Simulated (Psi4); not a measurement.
**AlCl3 (aluminium trichloride (monomer)) at revPBE/6-311+G(d,p)**

What is the energy change on altering one bond length of AlCl3 (aluminium trichloride (monomer)) at revPBE/6-311+G**? 

The results are computed with Psi4 1.11.

### 1 The system as given

AlCl3 has 4 atoms, charge 0, and is taken as a singlet. As SMILES, `Cl[Al](Cl)Cl`. The shape is that of a PBE0-D4/def2-TZVP optimisation.

Bond lengths: Cl1–Al2 2.069 Å, Al2–Cl3 2.069 Å, Al2–Cl4 2.069 Å. Angles: Cl1–Al2–Cl3 120.0°, Cl1–Al2–Cl4 120.0°, Cl3–Al2–Cl4 120.0°.

### 2 The energy at revPBE/6-311+G(d,p)

job.py reads:

```python
import psi4

psi4.set_memory('2200 MB')
psi4.set_num_threads(1)
psi4.set_output_file('output.dat', False)

mol = psi4.geometry("""
0 1
Cl    -1.135050    -0.108440     1.726210
Al     0.000010     0.000000    -0.000020
Cl     1.741960    -1.104030    -0.163630
Cl    -0.606920     1.212480    -1.562570
symmetry c1
no_reorient
no_com
""")

options = {'reference': 'rks', 'puream': True, 'e_convergence': 1e-09, 'd_convergence': 1e-08, 'scf_type': 'pk', 'dft_radial_points': 99, 'dft_spherical_points': 590}
psi4.set_options(options)

result, w = psi4.energy("revpbe/6-311+G**", molecule=mol, return_wfn=True)
psi4.oeprop(w, "MULLIKEN_CHARGES", "QUADRUPOLE", "WIBERG_LOWDIN_INDICES", title="REVPBE")
print(f'total energy {result:.8f} hartree = {result * 27.211386:.5f} eV')
```

Launch:

```
$ python job.py
```

output.dat:

```text
[...]
  Running in c1 symmetry.
[...]
  Nuclear repulsion =  297.623989262121370
[...]
  Multiplicity = 1
[...]
  Nalpha       = 32
  Nbeta        = 32
[...]
    Number of basis functions: 120
[...]
   @RKS iter   1: -1622.84232325555649   -6.83345e-02   4.61128e-03 ADIIS/DIIS
[...]
   @RKS iter   8: -1622.96395243574602   -7.79892e-11   7.77406e-09 DIIS
[...]
    Orbital Energies [Eh]
    ---------------------
    Doubly Occupied:
       1A   -100.718211     2A   -100.718211     3A   -100.718209
       4A    -55.471384     5A     -9.200892     6A     -9.200891
       7A     -9.200882     8A     -7.017861     9A     -7.017860
      10A     -7.017860    11A     -7.013040    12A     -7.013040
      13A     -7.013037    14A     -7.011988    15A     -7.011988
      16A     -7.011986    17A     -4.021210    18A     -2.622201
      19A     -2.616607    20A     -2.616606    21A     -0.776820
      22A     -0.760749    23A     -0.760748    24A     -0.429213
      25A     -0.369309    26A     -0.369307    27A     -0.334695
      28A     -0.318029    29A     -0.318028    30A     -0.312430
      31A     -0.312428    32A     -0.294485
[...]
  @RKS Final Energy: -1622.96395243574602
   => Energetics <=
    Nuclear Repulsion Energy =            297.6239892621213698
    One-Electron Energy =               -2836.5899235811161816
    Two-Electron Energy =                1019.1762687196363686
    DFT Exchange-Correlation Energy =    -103.1742868363878927
    Empirical Dispersion Energy =           0.0000000000000000
    VV10 Nonlocal Energy =                  0.0000000000000000
    Total Energy =                      -1622.9639524357460232
[...]
 Multipole Moments:
 ------------------------------------------------------------------------------------
     Multipole            Electronic (a.u.)      Nuclear  (a.u.)        Total (a.u.)
 ------------------------------------------------------------------------------------
 L = 1.  Multiply by 2.5417464519 to convert [e a0] to [Debye]
 Dipole X            :          0.0000960           -0.0000756            0.0000204
 Dipole Y            :         -0.0003260            0.0003213           -0.0000047
 Dipole Z            :          0.0001321           -0.0001701           -0.0000380
 Magnitude           :                                                    0.0000434
 L = 2.  Multiply by 1.3450342976 to convert [e a0^2] to [Debye ang]
 Quadrupole XX       :       -323.5551105          284.7886902          -38.7664203
 Quadrupole XY       :        155.9588595         -153.9539037            2.0049558
[...]
  Mulliken Charges: (a.u.)
   Center  Symbol    Alpha    Beta     Spin     Total
       1    CL     8.52343  8.52343  0.00000 -0.04686
       2    AL     6.42973  6.42973  0.00000  0.14053
       3    CL     8.52342  8.52342  0.00000 -0.04684
       4    CL     8.52342  8.52342  0.00000 -0.04684
   Total alpha = 32.00000, Total beta = 32.00000, Total charge = -0.00000
  Wiberg Bond Indices using Orthogonal Lowdin Orbitals:
[...]
```

The script printed:

```text
total energy -1622.96395244 hartree = -44163.09857 eV
```

Run time: 24 s. Hardware: 1 thread of AMD EPYC 7R43 (Zen 3), shared host; peak memory 0.71 GiB.

### 3 The distorted shape: energy and forces at revPBE/6-311+G(d,p)

job.in reads:

```
memory 2200 mb

molecule m {
  Cl    -2.46663872    -0.23565641     3.75132368
  Al     0.00001890     0.00000000    -0.00003779
  Cl     3.29182732    -2.08631433    -0.30921589
  Cl    -1.14691258     2.29125513    -2.95282935
  units au
  symmetry c1
}

set basis 6-311+G**
set puream true
set e_convergence 1e-09
set d_convergence 1e-08
set scf_type pk
set dft_radial_points 99
set dft_spherical_points 590

E = gradient('revpbe')
```

Launch:

```
$ psi4 -n 1 job.in job.out
```

job.out:

```text
[...]
  Running in c1 symmetry.
[...]
  Nuclear repulsion =  284.232422078956404
[...]
  Multiplicity = 1
[...]
  Nalpha       = 32
  Nbeta        = 32
[...]
    Number of basis functions: 120
[...]
   @RKS iter   1: -1622.83199811060103   -1.80697e-01   4.50776e-03 ADIIS/DIIS
[...]
   @RKS iter  11: -1622.94848818558603    4.54747e-13   2.19467e-09 DIIS
[...]
    Orbital Energies [Eh]
    ---------------------
    Doubly Occupied:
       1A   -100.730840     2A   -100.730839     3A   -100.704327
       4A    -55.496517     5A     -9.213263     6A     -9.213257
       7A     -9.183372     8A     -7.030481     9A     -7.030481
      10A     -7.025310    11A     -7.025310    12A     -7.024290
      13A     -7.024290    14A     -7.001989    15A     -6.995111
      16A     -6.994349    17A     -4.042407    18A     -2.643604
      19A     -2.637852    20A     -2.637833    21A     -0.783347
      22A     -0.772097    23A     -0.729691    24A     -0.432613
      25A     -0.378085    26A     -0.354298    27A     -0.339116
      28A     -0.322901    29A     -0.322750    30A     -0.315250
      31A     -0.287988    32A     -0.282256
[...]
  @RKS Final Energy: -1622.94848818558603
   => Energetics <=
    Nuclear Repulsion Energy =            284.2324220789564038
    One-Electron Energy =               -2809.5893773098887323
    Two-Electron Energy =                1005.5127592804361711
    DFT Exchange-Correlation Energy =    -103.1042922350898579
    Empirical Dispersion Energy =           0.0000000000000000
    VV10 Nonlocal Energy =                  0.0000000000000000
    Total Energy =                      -1622.9484881855860294
[...]
 Multipole Moments:
 ------------------------------------------------------------------------------------
     Multipole            Electronic (a.u.)      Nuclear  (a.u.)        Total (a.u.)
 ------------------------------------------------------------------------------------
 L = 1.  Multiply by 2.5417464519 to convert [e a0] to [Debye]
 Dipole X            :          0.3193768           -0.0099814            0.3093954
 Dipole Y            :          0.0305051           -0.0009528            0.0295523
 Dipole Z            :         -0.4857241            0.0151806           -0.4705435
 Magnitude           :                                                    0.5639238
[...]
  -Total Gradient:
     Atom            X                  Y                   Z
    ------   -----------------  -----------------  -----------------
       1       -0.026626505579    -0.002543691382     0.040494278222
       2        0.028881384006     0.002759328746    -0.043924314646
       3       -0.005862740243     0.004564228528    -0.001109138187
       4        0.003611361630    -0.004779532355     0.004533857648
[...]
```

It took 41 s on 1 thread of AMD EPYC 7R43 (Zen 3), shared host; peak memory 0.71 GiB.

### 4 What came out

Level: revPBE/6-311+G**.

```
                                                           quantity           value
                                          first shape: total energy  -1622.96395 Eh
                                         first shape: dipole moment          0.00 D
                                           first shape: HOMO energy        -8.01 eV
                                           first shape: LUMO energy        -2.34 eV
                                         first shape: HOMO–LUMO gap         5.67 eV
                                      distorted shape: total energy  -1622.94849 Eh
                                     distorted shape: dipole moment          1.43 D
                                       distorted shape: HOMO energy        -7.68 eV
                                       distorted shape: LUMO energy        -3.19 eV
                                     distorted shape: HOMO–LUMO gap         4.49 eV
                          distorted shape: largest force on an atom      2.707 eV/Å
energy change with the Cl1–Al2 bond stretched from 2.069 to 2.379 Å        0.421 eV
```

In words: With the Cl1–Al2 bond stretched from 2.069 to 2.379 Å the energy rises by 0.42 eV (40.6 kJ/mol). The first shape isn't relaxed at this level, so the change isn't measured from a minimum.
